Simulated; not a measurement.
# Alloy of SnO2 and TiO2 (9 of 24 Sn sites exchanged), 72 atoms

Aim: relax the alloy cell and compare the gap by PBEsol, HSE06 and r²SCAN.

Program: an electronic-structure code, PAW, plane waves. These are calculated values, not measurements.

## 1. The system as built

72 atoms (15 Sn, 9 Ti, 48 O); a = 9.403 Å, b = 9.403 Å, c = 9.325 Å, α = 90.00°, β = 90.00°, γ = 90.00°. All atoms were shaken off their sites by about 0.02 Å along each axis.

The runs, in order: (2) PBEsol cell relaxation at the single k point (½, ½, ½), on 7 threads of Arm Neoverse-V2; (3) HSE06 single point at the Γ point alone, on 7 threads of Arm Neoverse-V2; (4) r²SCAN single point at the Γ point alone, on 7 threads of Arm Neoverse-V2.

## 2. Relaxing cell and atoms with PBEsol

Input file in.yaml:

```yaml
crystal:
  lattice:
    - [9.403092, 0.000000, 0.000000]
    - [0.000000, 9.403092, 0.000000]
    - [0.000000, 0.000000, 9.324821]
  atoms:
    - { symbol: Sn, position: [0.001371, 0.004885, 0.996909] }
    - { symbol: Sn, position: [0.001240, 0.998022, 0.667299] }
    - { symbol: Sn, position: [0.996716, 0.504225, 0.336007] }
    - { symbol: Sn, position: [0.497373, 0.996645, 0.003387] }
    - { symbol: Sn, position: [0.500092, 0.000735, 0.664260] }
    - { symbol: Sn, position: [0.502594, 0.502273, 0.997675] }
    - { symbol: Sn, position: [0.503669, 0.494974, 0.331617] }
    - { symbol: Sn, position: [0.502751, 0.499913, 0.667971] }
    - { symbol: Sn, position: [0.250776, 0.251344, 0.165409] }
    - { symbol: Sn, position: [0.248189, 0.250760, 0.498315] }
    - { symbol: Sn, position: [0.253744, 0.250259, 0.832395] }
    - { symbol: Sn, position: [0.249063, 0.748700, 0.165397] }
    - { symbol: Sn, position: [0.251163, 0.749123, 0.835812] }
    - { symbol: Sn, position: [0.750898, 0.249968, 0.830883] }
    - { symbol: Sn, position: [0.747911, 0.749666, 0.499749] }
    - { symbol: Ti, position: [0.998417, 0.998378, 0.331668] }
    - { symbol: Ti, position: [0.997819, 0.497059, 0.005606] }
    - { symbol: Ti, position: [0.000963, 0.501271, 0.666401] }
    - { symbol: Ti, position: [0.499005, 0.999031, 0.330494] }
    - { symbol: Ti, position: [0.249905, 0.751891, 0.498838] }
    - { symbol: Ti, position: [0.750851, 0.251646, 0.166031] }
    - { symbol: Ti, position: [0.748913, 0.249792, 0.500779] }
    - { symbol: Ti, position: [0.751438, 0.749408, 0.164458] }
    - { symbol: Ti, position: [0.752934, 0.746341, 0.828849] }
    - { symbol: O, position: [0.153414, 0.152306, 0.002195] }
    - { symbol: O, position: [0.150088, 0.152994, 0.332850] }
    - { symbol: O, position: [0.155971, 0.149715, 0.664181] }
    - { symbol: O, position: [0.152913, 0.652605, 0.002952] }
    - { symbol: O, position: [0.151051, 0.651575, 0.333240] }
    - { symbol: O, position: [0.150966, 0.649738, 0.668487] }
    - { symbol: O, position: [0.653488, 0.151222, 0.001444] }
    - { symbol: O, position: [0.653651, 0.156808, 0.331919] }
    - { symbol: O, position: [0.648654, 0.152775, 0.667000] }
    - { symbol: O, position: [0.657063, 0.653391, 0.998380] }
    - { symbol: O, position: [0.650650, 0.653922, 0.335947] }
    - { symbol: O, position: [0.656083, 0.652622, 0.665798] }
    - { symbol: O, position: [0.349894, 0.343885, 0.996437] }
    - { symbol: O, position: [0.347463, 0.351791, 0.331831] }
    - { symbol: O, position: [0.348743, 0.344488, 0.663682] }
    - { symbol: O, position: [0.348483, 0.848593, 0.000202] }
    - { symbol: O, position: [0.347222, 0.851461, 0.331664] }
    - { symbol: O, position: [0.348076, 0.846547, 0.667107] }
    - { symbol: O, position: [0.844662, 0.347322, 0.000123] }
    - { symbol: O, position: [0.843115, 0.347459, 0.333754] }
    - { symbol: O, position: [0.847587, 0.346899, 0.667369] }
    - { symbol: O, position: [0.845576, 0.843040, 0.000153] }
    - { symbol: O, position: [0.843510, 0.847044, 0.334138] }
    - { symbol: O, position: [0.847351, 0.844409, 0.664815] }
    - { symbol: O, position: [0.098356, 0.402089, 0.163818] }
    - { symbol: O, position: [0.096473, 0.400783, 0.500758] }
    - { symbol: O, position: [0.092536, 0.398806, 0.833954] }
    - { symbol: O, position: [0.098416, 0.902331, 0.168177] }
    - { symbol: O, position: [0.096709, 0.898635, 0.498798] }
    - { symbol: O, position: [0.097973, 0.902321, 0.832472] }
    - { symbol: O, position: [0.601507, 0.401724, 0.166978] }
    - { symbol: O, position: [0.599689, 0.403046, 0.503215] }
    - { symbol: O, position: [0.596576, 0.402575, 0.831114] }
    - { symbol: O, position: [0.598790, 0.899423, 0.168000] }
    - { symbol: O, position: [0.594167, 0.904575, 0.498889] }
    - { symbol: O, position: [0.598594, 0.902689, 0.832804] }
    - { symbol: O, position: [0.400570, 0.094427, 0.168256] }
    - { symbol: O, position: [0.400172, 0.092341, 0.499097] }
    - { symbol: O, position: [0.401953, 0.099114, 0.831247] }
    - { symbol: O, position: [0.403382, 0.595984, 0.164129] }
    - { symbol: O, position: [0.399390, 0.598546, 0.498420] }
    - { symbol: O, position: [0.400456, 0.598784, 0.833148] }
    - { symbol: O, position: [0.901273, 0.099520, 0.164051] }
    - { symbol: O, position: [0.904096, 0.099924, 0.500007] }
    - { symbol: O, position: [0.906037, 0.097952, 0.831879] }
    - { symbol: O, position: [0.899289, 0.595533, 0.165500] }
    - { symbol: O, position: [0.900875, 0.598356, 0.501201] }
    - { symbol: O, position: [0.903055, 0.596204, 0.835208] }
kpoints:
  mp_grid: { grid: [1, 1, 1], shift: [0.5, 0.5, 0.5] }
hamiltonian:
  xc: pbesol
scf:
  occupations: { method: fermi_dirac, width: 0.01 }
relax:
  f_tol: 0.03
  max_steps: 80
  escape_saddle: false
  adjacent_minimum: "off"
  cell: { fix: [alpha, beta, gamma] }
output:
  forces: true
  eigenvalues: true
  populations: true
```

From the report of the run (the log itself wasn't saved):

| item | value |
| --- | --- |
| plane waves | 16207 |
| k points | 1 |
| bands | 375 |
| electrons | 606 |
| SCF iterations of the last step | 5 |
| free energy (eV) | -138469.6525 |
| E at zero smearing (eV) | -138469.6525 |
| Fermi energy (eV) | 10.101 |
| largest force (eV/Å) | 0.006 on atom 41 |
| pressure (GPa) | 0.01 |

Run time: 60 s. Hardware: 7 threads of Arm Neoverse-V2, shared host; peak memory 2 GiB.

The walk (solves on a freshly chosen basis count as rows, and their energies jump a little):

| accepted step | energy change (eV) | largest force component (eV/Å) | SCF cycles | pressure (GPa) |
| --- | --- | --- | --- | --- |
| 1 | 0.000 | 1.784 | 11 | 1.77 |
| 2 | -2.447 | 0.570 | 9 | -0.76 |
| 3 | -2.816 | 0.246 | 8 | -0.09 |
| 4 | -2.854 | 0.150 | 7 | 0.13 |
| 5 | -2.872 | 0.086 | 8 | -0.21 |
| 6 | -2.885 | 0.047 | 8 | -0.02 |
| 7 | -2.887 | 0.017 | 8 | 0.01 |
| 8 | -2.903 | 0.017 | 6 | 0.06 |
| 9 | -2.902 | 0.004 | 7 | 0.00 |
| 10 | -2.901 | 0.004 | 5 | 0.01 |

Largest shifts, less the median shift:

| atom | shift (Å) | dx | dy | dz |
| --- | --- | --- | --- | --- |
| O35 | 0.172 | 0.115 | -0.027 | -0.126 |
| Ti22 | 0.172 | -0.055 | -0.091 | -0.135 |
| Ti19 | 0.167 | -0.102 | -0.132 | 0.006 |
| Ti18 | 0.159 | -0.116 | -0.102 | 0.037 |
| O47 | 0.144 | 0.085 | 0.004 | -0.116 |
| O33 | 0.144 | 0.097 | 0.012 | -0.106 |
| Ti17 | 0.133 | -0.059 | 0.054 | -0.107 |
| O62 | 0.131 | 0.059 | 0.027 | -0.114 |

|  | before | after | change |
| --- | --- | --- | --- |
| a (Å) | 9.403 | 9.436 | +0.35 % |
| b (Å) | 9.403 | 9.429 | +0.28 % |
| c (Å) | 9.325 | 9.322 | -0.03 % |
| volume (Å³/atom) | 11.451 | 11.521 | +0.61 % |

Bond lengths by pair after relaxation (within a distance cut, which drops stretched bonds):

| pair | count | mean (Å) | spread (Å) | least | most |
| --- | --- | --- | --- | --- | --- |
| O–Sn | 90 | 2.061 | 0.018 | 2.023 | 2.101 |
| O–Ti | 54 | 1.979 | 0.070 | 1.841 | 2.267 |

Spacing of the frontier levels at the single k point (½, ½, ½): 2.69 eV (8.758 to 11.450 eV).

## 3. HSE06 on the final geometry

Input file in.yaml:

```yaml
crystal:
  lattice:
    - [9.436443, 0.000000, 0.000000]
    - [0.000000, 9.429117, 0.000000]
    - [0.000000, 0.000000, 9.322476]
  atoms:
    - { symbol: Sn, position: [0.996147, 0.999927, 0.003957] }
    - { symbol: Sn, position: [0.997828, 0.997334, 0.661403] }
    - { symbol: Sn, position: [0.997134, 0.499463, 0.332577] }
    - { symbol: Sn, position: [0.505976, 0.999633, 0.004578] }
    - { symbol: Sn, position: [0.502304, 0.998891, 0.662322] }
    - { symbol: Sn, position: [0.504223, 0.500093, 0.001477] }
    - { symbol: Sn, position: [0.505138, 0.500764, 0.333222] }
    - { symbol: Sn, position: [0.502753, 0.502459, 0.664165] }
    - { symbol: Sn, position: [0.246435, 0.250628, 0.167950] }
    - { symbol: Sn, position: [0.247761, 0.249602, 0.498186] }
    - { symbol: Sn, position: [0.249027, 0.251672, 0.833004] }
    - { symbol: Sn, position: [0.246332, 0.749134, 0.168578] }
    - { symbol: Sn, position: [0.247322, 0.748801, 0.831271] }
    - { symbol: Sn, position: [0.753856, 0.252440, 0.833540] }
    - { symbol: Sn, position: [0.753783, 0.751125, 0.498341] }
    - { symbol: Ti, position: [0.997297, 0.999107, 0.334707] }
    - { symbol: Ti, position: [0.991563, 0.503132, 0.994831] }
    - { symbol: Ti, position: [0.988648, 0.490826, 0.671038] }
    - { symbol: Ti, position: [0.488199, 0.985401, 0.331805] }
    - { symbol: Ti, position: [0.241994, 0.742738, 0.505734] }
    - { symbol: Ti, position: [0.753016, 0.248410, 0.173129] }
    - { symbol: Ti, position: [0.743103, 0.240568, 0.486964] }
    - { symbol: Ti, position: [0.754839, 0.752355, 0.164834] }
    - { symbol: Ti, position: [0.747666, 0.749517, 0.838620] }
    - { symbol: O, position: [0.152463, 0.150269, 0.999935] }
    - { symbol: O, position: [0.142467, 0.151791, 0.333513] }
    - { symbol: O, position: [0.153892, 0.147848, 0.665732] }
    - { symbol: O, position: [0.144282, 0.650906, 0.999346] }
    - { symbol: O, position: [0.154754, 0.651976, 0.342456] }
    - { symbol: O, position: [0.149551, 0.652620, 0.656244] }
    - { symbol: O, position: [0.660558, 0.153324, 0.009311] }
    - { symbol: O, position: [0.656269, 0.157168, 0.331592] }
    - { symbol: O, position: [0.658857, 0.154428, 0.656315] }
    - { symbol: O, position: [0.658195, 0.658629, 0.999222] }
    - { symbol: O, position: [0.662775, 0.651475, 0.323163] }
    - { symbol: O, position: [0.655498, 0.658027, 0.675663] }
    - { symbol: O, position: [0.350513, 0.344962, 0.000906] }
    - { symbol: O, position: [0.344453, 0.352419, 0.333157] }
    - { symbol: O, position: [0.350071, 0.346194, 0.665103] }
    - { symbol: O, position: [0.348357, 0.847416, 0.000996] }
    - { symbol: O, position: [0.349883, 0.846023, 0.339885] }
    - { symbol: O, position: [0.344241, 0.846734, 0.656559] }
    - { symbol: O, position: [0.849884, 0.351887, 0.008698] }
    - { symbol: O, position: [0.842675, 0.344101, 0.332735] }
    - { symbol: O, position: [0.850728, 0.349786, 0.660245] }
    - { symbol: O, position: [0.841626, 0.845263, 0.000075] }
    - { symbol: O, position: [0.852496, 0.847896, 0.322329] }
    - { symbol: O, position: [0.844721, 0.845906, 0.674796] }
    - { symbol: O, position: [0.093798, 0.408240, 0.157571] }
    - { symbol: O, position: [0.091941, 0.404246, 0.509422] }
    - { symbol: O, position: [0.090494, 0.408104, 0.832256] }
    - { symbol: O, position: [0.095881, 0.906412, 0.175926] }
    - { symbol: O, position: [0.096646, 0.899406, 0.487771] }
    - { symbol: O, position: [0.095330, 0.901928, 0.833523] }
    - { symbol: O, position: [0.603592, 0.396896, 0.166627] }
    - { symbol: O, position: [0.604902, 0.399456, 0.499534] }
    - { symbol: O, position: [0.600087, 0.402647, 0.832671] }
    - { symbol: O, position: [0.601302, 0.898094, 0.177210] }
    - { symbol: O, position: [0.600237, 0.904195, 0.489038] }
    - { symbol: O, position: [0.603825, 0.898632, 0.833376] }
    - { symbol: O, position: [0.403551, 0.093003, 0.178103] }
    - { symbol: O, position: [0.406445, 0.095625, 0.487593] }
    - { symbol: O, position: [0.407577, 0.097730, 0.833411] }
    - { symbol: O, position: [0.403466, 0.598422, 0.166833] }
    - { symbol: O, position: [0.402706, 0.604004, 0.498433] }
    - { symbol: O, position: [0.400670, 0.595636, 0.833497] }
    - { symbol: O, position: [0.900412, 0.100572, 0.175576] }
    - { symbol: O, position: [0.897743, 0.096464, 0.489579] }
    - { symbol: O, position: [0.904763, 0.100030, 0.832576] }
    - { symbol: O, position: [0.902325, 0.602996, 0.157846] }
    - { symbol: O, position: [0.903430, 0.595838, 0.507134] }
    - { symbol: O, position: [0.901125, 0.594954, 0.833282] }
kpoints:
  mp_grid: { grid: [1, 1, 1] }
hamiltonian:
  xc: hse06
scf:
  occupations: { method: fermi_dirac, width: 0.01 }
output:
  forces: true
  eigenvalues: true
  populations: true
  eigenstates: { kpoints: [[0, 0, 0]], e_range: [-6.0, 6.0], localisation: true }
```

Only the run's report was kept, not its log:

| item | value |
| --- | --- |
| plane waves | 16207 |
| k points | 1 |
| bands | 375 |
| electrons | 606 |
| SCF iterations | 25 |
| outer exchange loops | 3 |
| free energy (eV) | -140180.2722 |
| E at zero smearing (eV) | -140180.2722 |
| Fermi energy (eV) | 9.947 |
| largest force (eV/Å) | 0.345 on atom 30 |

Run time: 5.2 min. Hardware: 7 threads of Arm Neoverse-V2, shared host; peak memory 5.9 GiB.

Top filled level 8.055 eV, lowest empty level 11.839 eV: 3.78 eV apart at the Γ point alone.

The states next to the gap (eigenstates.tsv), from the top filled level:

| level (eV) | spin | filling | atoms sharing it | main element | its share | largest atom |
| --- | --- | --- | --- | --- | --- | --- |
| 0.00 | both | 2.00 | 41.7 | O | 0.99 | – |
| 3.78 | both | 0.00 | 19.4 | Ti | 0.48 | Ti24 (0.16) |
| 3.91 | both | 0.00 | 13.6 | Ti | 0.69 | Ti18 (0.16) |
| 4.13 | both | 0.00 | 19.6 | Ti | 0.53 | Ti21 (0.11) |
| 4.20 | both | 0.00 | 9.8 | Ti | 0.79 | Ti23 (0.21) |
| 4.24 | both | 0.00 | 10.1 | Ti | 0.78 | Ti16 (0.18) |
| 4.24 | both | 0.00 | 11.7 | Ti | 0.68 | Ti16 (0.22) |
| 4.30 | both | 0.00 | 11.2 | Ti | 0.72 | Ti20 (0.18) |

On these atoms HSE06 leaves forces up to 0.35 eV/Å (on O30), as they were relaxed at another level of theory (and may have been on other k points).

## 4. r²SCAN single point

Edit in.yaml of step 3 so:

```diff
@@ -81,3 +81,3 @@
 hamiltonian:
-  xc: hse06
+  xc: r2scan
 scf:
```

Only the run's report was kept, not its log:

| item | value |
| --- | --- |
| plane waves | 21045 |
| k points | 1 |
| bands | 375 |
| electrons | 606 |
| SCF iterations | 11 |
| free energy (eV) | -140457.3191 |
| E at zero smearing (eV) | -140457.3191 |
| Fermi energy (eV) | 10.119 |
| largest force (eV/Å) | 0.310 on atom 71 |

It took 29 s on 7 threads of Arm Neoverse-V2, shared host; peak memory 3.4 GiB.

Spacing of the frontier levels at the Γ point alone: 2.55 eV (8.844 to 11.394 eV).

The states next to the gap (eigenstates.tsv), from the top filled level:

| level (eV) | spin | filling | atoms sharing it | main element | its share | largest atom |
| --- | --- | --- | --- | --- | --- | --- |
| 0.00 | both | 2.00 | 42.5 | O | 0.99 | – |
| 2.55 | both | 0.00 | 11.6 | Ti | 0.62 | Ti24 (0.22) |
| 2.63 | both | 0.00 | 12.5 | Ti | 0.71 | Ti18 (0.17) |
| 2.87 | both | 0.00 | 13.9 | Ti | 0.67 | Ti21 (0.19) |
| 2.91 | both | 0.00 | 9.8 | Ti | 0.78 | Ti23 (0.21) |
| 2.95 | both | 0.00 | 8.2 | Ti | 0.75 | Ti16 (0.28) |
| 2.95 | both | 0.00 | 10.9 | Ti | 0.70 | Ti23 (0.19) |
| 2.98 | both | 0.00 | 10.5 | Ti | 0.70 | Ti20 (0.18) |

On these atoms r²SCAN leaves forces up to 0.31 eV/Å (on O71), as they were relaxed at another level of theory (and may have been on other k points).

## 5. Summary of results

```
             level                     time   k points  top filled to lowest empty (eV)
PBEsol, relaxation     60 s (7 CPU threads)  (½, ½, ½)                             2.69
             HSE06  5.2 min (7 CPU threads)          Γ                             3.78
            r²SCAN     29 s (7 CPU threads)          Γ                             2.55
```

```
     quantity                                                                      value
   relaxation                                          10 recorded steps, 2.90 eV gained
largest shift                                              0.17 Å (O35 and others alike)
 relaxed cell  a = 9.436 Å, b = 9.429 Å, c = 9.322 Å, α = 90.00°, β = 90.00°, γ = 90.00°
   mean bonds                                                   O–Sn 2.061, O–Ti 1.979 Å
```

**What this shows.** The relaxation lowers the energy by 2.90 eV; the largest shift is 0.17 Å (O35 and others alike), while the volume changes by +0.6 %. The mean lengths of the listed bonds run from O–Ti 1.98 Å to O–Sn 2.06 Å. At the same k points, r²SCAN gives a spacing 1.23 eV smaller than the 3.78 eV of HSE06. The relaxation ran on other k points, so part of any difference from the later rows can come from the mesh. The HSE06 single point took about 11 times as long as the r²SCAN one on the same kind of device. With one k point the spacing samples only the states that fold onto it, so it can exceed the gap over the zone.
